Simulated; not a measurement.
# SnH₄S + H₂: a complex and its separated parts

The complex below is one end of an elementary step. How strongly is it bound against its free parts?

The runs use an electronic-structure code, Gaussian basis; PBE0-D4/def2-TZVP structures, single points in def2-TZVPP, no counterpoise correction.

Levels: SPW92, PBE-D4, BLYP-D4, r2SCAN-D4, B97M-V, PBE0-D4, B3LYP-D4, r2SCAN0-D4, BHLYP-D4, CAM-B3LYP-D4, wB97X-V, wB97M-V, B2PLYP, PBE-QIDH, RPA on PBE, Hartree-Fock, MP2, CCSD, CCSD(T).

Correlated methods freeze the cores. Filled d shells of the heavier atoms are correlated. Core potentials replace the inner electrons past krypton, and spin-orbit coupling is left out. B3LYP uses VWN-RPA correlation. B2PLYP carries no dispersion term here.

79 further runs of the same task are left out: 1 that didn't finish, 78 set aside as unsound or not needed.

## 1. The starting structure

The complex: 8 atoms, charge 0, spin multiplicity 1.

Atoms are counted from 1 here; the program's logs count them from 0.

Bond lengths: Sn1–H3 1.701 Å, Sn1–H4 1.705 Å, Sn1–H5 1.705 Å, Sn1–S7 2.407 Å, H2–H6 0.748 Å, S7–H8 1.343 Å. Angles: H3–Sn1–H4 111.6°, H3–Sn1–H5 111.4°, H3–Sn1–S7 104.7°, H4–Sn1–H5 110.3°, H4–Sn1–S7 109.4°, H5–Sn1–S7 109.3°, Sn1–S7–H8 93.9°.

Geometry (Å):

```csv
atom,x (Å),y (Å),z (Å)
Sn1,-0.9814,0.1992,-0.7224
H2,1.5092,-1.9060,1.8389
H3,-0.9089,-1.0028,-1.9233
H4,-1.4097,-0.4537,0.7931
H5,-2.0590,1.4482,-1.1549
H6,1.6328,-1.3145,1.3982
S7,1.2549,1.0825,-0.6076
H8,0.9621,1.9471,0.3781
```

Its parts: SnH₄S holds atoms 1, 3, 4, 5, 7, 8; H₂ holds atoms 2, 6. Each part counts its atoms afresh in its own runs.

## 2. Relaxing SnH₄S alone

relax-a/in.yaml reads:

```yaml
crystal:
  periodic: [false, false, false]
  atoms:
    - {symbol: Sn, position_ang: [-0.981410, 0.199204, -0.722352]}
    - {symbol: H, position_ang: [-0.908912, -1.002835, -1.923307]}
    - {symbol: H, position_ang: [-1.409721, -0.453698, 0.793143]}
    - {symbol: H, position_ang: [-2.059048, 1.448195, -1.154934]}
    - {symbol: S, position_ang: [1.254947, 1.082520, -0.607551]}
    - {symbol: H, position_ang: [0.962141, 1.947097, 0.378088]}
basis:
  gaussian: {orbitals: def2-TZVP}
hamiltonian: {xc: pbe0, dispersion: d4}
relax: {f_tol: 0.005, max_steps: 200}
```

Command:

```console
dft run in.yaml --threads 2 --pin off --events-out ev --progress --plain --max-ram 4352MiB
```

Further steps of the session: Relaxing H₂ alone; SPW92/def2-TZVPP; PBE-D4/def2-TZVPP; BLYP-D4/def2-TZVPP; r2SCAN-D4/def2-TZVPP; B97M-V/def2-TZVPP; PBE0-D4/def2-TZVPP; B3LYP-D4/def2-TZVPP; r2SCAN0-D4/def2-TZVPP; BHLYP-D4/def2-TZVPP; CAM-B3LYP-D4/def2-TZVPP; wB97X-V/def2-TZVPP; wB97M-V/def2-TZVPP; B2PLYP/def2-TZVPP; PBE-QIDH/def2-TZVPP; RPA on PBE/def2-TZVPP; CCSD(T)/def2-TZVPP; Vibrations of SnH₄S; Vibrations of H₂.

What does the calculation give? Wanted: complex less parts, CCSD(T)/def2-TZVPP; with zero-point energy; largest T1 diagnostic.

**Answer**, as computed:

| quantity | value |
| --- | --- |
| complex less parts, CCSD(T)/def2-TZVPP | -0.0218 eV |
| with zero-point energy | +0.0218 eV |
| largest T1 diagnostic | 0.012 |

**Reading.** At CCSD(T) the complex lies 0.0218 eV below its parts. Among the functionals r2SCAN-D4 lands nearest to CCSD(T) (+0.0007 eV) and SPW92 farthest (-0.0479 eV). By rung, the mean size of the error is: LDA 0.0479, GGA 0.0152, meta-GGA 0.0055, hybrid 0.0104, range-separated hybrid 0.0098, double hybrid 0.0079 eV. PBE-D4 gives a relative energy 0.0242 eV too low, an error of 111 % of the reference. The complex's frequency run has imaginary modes: the structure is no minimum, so both the energy and the zero-point correction are in doubt. No counterpoise was applied, and triple zeta lacks some correlation, so the CCSD(T) reference has a basis error of its own, and close matches with it are partly luck.

Cost: 136 of the runs behind this (inputs of 2 to 8 atoms) took 0.05 to 46 s of wall time each (median 1.4 s), on 2 threads of Intel Xeon 6975P-C. Among them: PBE-D4/def2-TZVPP (7 runs), 0.1 to 1.1 s each; BHLYP-D4/def2-TZVPP (7 runs), 0.1 to 1.6 s each; CAM-B3LYP-D4/def2-TZVPP (7 runs), 0.1 to 1.8 s each; r2SCAN0-D4/def2-TZVPP (7 runs), 0.2 to 2.3 s each; wB97M-V/def2-TZVPP (7 runs), 0.15 to 4 s each; PBE0-D4/def2-TZVP vibrational analysis (7 runs), 0.2 to 46 s each. This isn't a like-for-like benchmark. The hosts were shared, so the times are rough. The program was a development build.
